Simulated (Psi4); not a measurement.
# SiCNF2 (SMILES N#C[Si](F)F) at UHF/aug-cc-pVDZ

What is the vertical ionisation energy of SiCNF2 at UHF/aug-cc-pVDZ? 

The results are computed with Psi4 1.11.

10 further runs of the same task are left out: 8 that didn't finish, 2 set aside as unsound or not needed.

## Step 1: The structure to begin with

SiCNF2: 5 atoms, total charge 0, spin state doublet. SMILES: `N#C[Si](F)F`. Geometry: relaxed at PBE0-D4/def2-TZVP.

Bond lengths: N1–C2 1.152 Å, C2–Si3 1.842 Å, Si3–F4 1.580 Å, Si3–F5 1.580 Å. Angles: N1–C2–Si3 172.4°, C2–Si3–F4 107.6°, C2–Si3–F5 107.6°, F4–Si3–F5 108.8°.

## Step 2: Energy and forces at UHF/aug-cc-pVDZ

Input file run.py:

```python
import psi4

psi4.set_memory(2200000000)
psi4.set_num_threads(1)
psi4.set_output_file('psi4.out', False)

m = psi4.geometry("""
0 2
N      1.426100    -1.103800     1.364300
C      0.743000    -0.566400     0.607500
Si    -0.192800     0.214100    -0.773500
F     -1.655600    -0.382400    -0.757500
F     -0.270900     1.764900    -0.482300
symmetry c1
no_reorient
no_com
""")

psi4.set_options({
    'reference': 'uhf',
    'puream': True,
    'e_convergence': 1e-09,
    'd_convergence': 1e-08,
    'scf_type': 'pk',
    'maxiter': 100,
})

result = psi4.gradient("hf/aug-cc-pVDZ")
print('gradient / Eh bohr^-1')
print(result.np.round(6))
```

The run is started by

```
$ python run.py
```

psi4.out:

```text
[...]
  Running in c1 symmetry.
[...]
  Nuclear repulsion =  200.026103011271260
[...]
  Multiplicity = 2
[...]
  Nalpha       = 23
  Nbeta        = 22
[...]
    Number of basis functions: 119
[...]
   @UHF iter   1:  -580.07071180378546   -1.23383e+00   4.57568e-03 ADIIS/DIIS
[...]
   @UHF iter  23:  -580.24171753346934   -6.48015e-12   6.68970e-09 DIIS
[...]
   @S^2 Observed:                7.592304335E-01
[...]
    Orbital Energies [Eh]
    ---------------------
    Alpha Occupied:
       1A    -68.954181     2A    -26.354143     3A    -26.354137
       4A    -15.630802     5A    -11.293299     6A     -6.289586
       7A     -4.399818     8A     -4.394021     9A     -4.393042
      10A     -1.663112    11A     -1.643919    12A     -1.260464
      13A     -0.874373    14A     -0.773176    15A     -0.768289
      16A     -0.740129    17A     -0.709413    18A     -0.696166
      19A     -0.688394    20A     -0.596184    21A     -0.522633
      22A     -0.511771    23A     -0.428221
    Alpha Virtual:
      24A      0.041762    25A      0.043048    26A      0.049836
[...]
  @UHF Final Energy:  -580.24171753346934
   => Energetics <=
    Nuclear Repulsion Energy =            200.0261030112712604
    One-Electron Energy =               -1201.3045193525335890
    Two-Electron Energy =                 421.0366988077929591
    Total Energy =                       -580.2417175334693411
  UHF NO Occupations:
  HONO-2 :   21  A 1.9995688
  HONO-1 :   22  A 1.9962827
[...]
 Multipole Moments:
 ------------------------------------------------------------------------------------
     Multipole            Electronic (a.u.)      Nuclear  (a.u.)        Total (a.u.)
 ------------------------------------------------------------------------------------
 L = 1.  Multiply by 2.5417464519 to convert [e a0] to [Debye]
 Dipole X            :         10.4062608          -10.5767971           -0.1705364
 Dipole Y            :         -7.9202768            8.1539793            0.2337025
 Dipole Z            :         15.6489485          -16.6146611           -0.9657126
 Magnitude           :                                                    1.0081172
[...]
  -Total Gradient:
     Atom            X                  Y                   Z
    ------   -----------------  -----------------  -----------------
       1        0.021348458128    -0.016720443729     0.023089016782
       2       -0.026115861176     0.020677621339    -0.030005382124
       3       -0.010874479728     0.005677887809     0.010389634002
       4        0.013598935616     0.004137473129    -0.000588000473
       5        0.002042947157    -0.013772538548    -0.002885268191
[...]
```

On the terminal:

```text
gradient / Eh bohr^-1
[[ 0.021348 -0.01672   0.023089]
 [-0.026116  0.020678 -0.030005]
 [-0.010874  0.005678  0.01039 ]
 [ 0.013599  0.004137 -0.000588]
 [ 0.002043 -0.013773 -0.002885]]
```

Run time: 29 s. Hardware: 1 thread of AMD EPYC 7R43 (Zen 3), shared host; peak memory 0.66 GiB.

## Step 3: The singlet cation: a single-point energy at HF/aug-cc-pVDZ

Input file cf2nsi.in:

```
memory 2.2 GB

molecule {
  1 1
  N      1.426100    -1.103800     1.364300
  C      0.743000    -0.566400     0.607500
  Si    -0.192800     0.214100    -0.773500
  F     -1.655600    -0.382400    -0.757500
  F     -0.270900     1.764900    -0.482300
  units angstrom
  symmetry c1
}

set {
  basis aug-cc-pVDZ
  puream true
  e_convergence 1e-09
  d_convergence 1e-08
  scf_type pk
}

e_tot = energy("hf")
```

The run is started by

```
$ psi4 cf2nsi.in cf2nsi.out -n 1
```

cf2nsi.out:

```text
[...]
  Running in c1 symmetry.
[...]
  Nuclear repulsion =  200.026103011271232
[...]
  Multiplicity = 1
[...]
  Nalpha       = 22
  Nbeta        = 22
[...]
    Number of basis functions: 119
[...]
   @RHF iter   1:  -579.68752627917218   -8.50641e-01   4.69973e-03 DIIS/ADIIS
[...]
   @RHF iter  13:  -579.84835373631597   -1.36424e-11   8.20743e-09 DIIS
[...]
    Orbital Energies [Eh]
    ---------------------
    Doubly Occupied:
       1A    -69.302828     2A    -26.615425     3A    -26.615415
       4A    -15.870958     5A    -11.530371     6A     -6.625625
       7A     -4.734401     8A     -4.732761     9A     -4.731667
      10A     -1.908651    11A     -1.888543    12A     -1.479724
      13A     -1.110693    14A     -1.011785    15A     -1.003777
      16A     -0.970898    17A     -0.941668    18A     -0.934844
      19A     -0.934472    20A     -0.805213    21A     -0.729241
      22A     -0.725535
[...]
  @RHF Final Energy:  -579.84835373631597
   => Energetics <=
    Nuclear Repulsion Energy =            200.0261030112712319
    One-Electron Energy =               -1189.3399177878982300
    Two-Electron Energy =                 409.4654610403109700
    Total Energy =                       -579.8483537363159712
[...]
 Multipole Moments:
 ------------------------------------------------------------------------------------
     Multipole            Electronic (a.u.)      Nuclear  (a.u.)        Total (a.u.)
 ------------------------------------------------------------------------------------
 L = 1.  Multiply by 2.5417464519 to convert [e a0] to [Debye]
 Dipole X            :         -1.0627504            1.5428249            0.4800745
 Dipole Y            :          1.0353779           -1.0932037           -0.0578257
 Dipole Z            :         -2.7314418            0.7669656           -1.9644762
 Magnitude           :                                                    2.0231119
[...]
```

It took 9 s on 1 thread of AMD EPYC 7R43 (Zen 3), shared host; peak memory 0.66 GiB.

## Step 4: Outcome

Level: UHF/aug-cc-pVDZ.

| quantity | value |
| --- | --- |
| doublet SiCNF2: total energy | -580.24172 Eh |
| doublet SiCNF2: dipole moment | 2.56 D |
| doublet SiCNF2: HOMO energy (highest over α and β) | -11.65 eV |
| doublet SiCNF2: LUMO energy (lowest over α and β) | -0.21 eV |
| doublet SiCNF2: ⟨S²⟩ | 0.759 |
| doublet SiCNF2: largest force on an atom | 2.305 eV/Å |
| singlet cation: total energy | -579.84835 Eh |
| singlet cation: HOMO energy | -19.74 eV |
| singlet cation: LUMO energy | -9.67 eV |
| singlet cation: HOMO–LUMO gap | 10.08 eV |
| vertical ionisation energy (to the singlet cation) | 10.704 eV |

**Reading.** The vertical ionisation energy comes to 10.70 eV (1033 kJ/mol). The largest force (doublet SiCNF2) is 2.31 eV/Å: the shape isn't a stationary point for this species at this level. Only the singlet of the ionised species was computed; a triplet could lie lower.
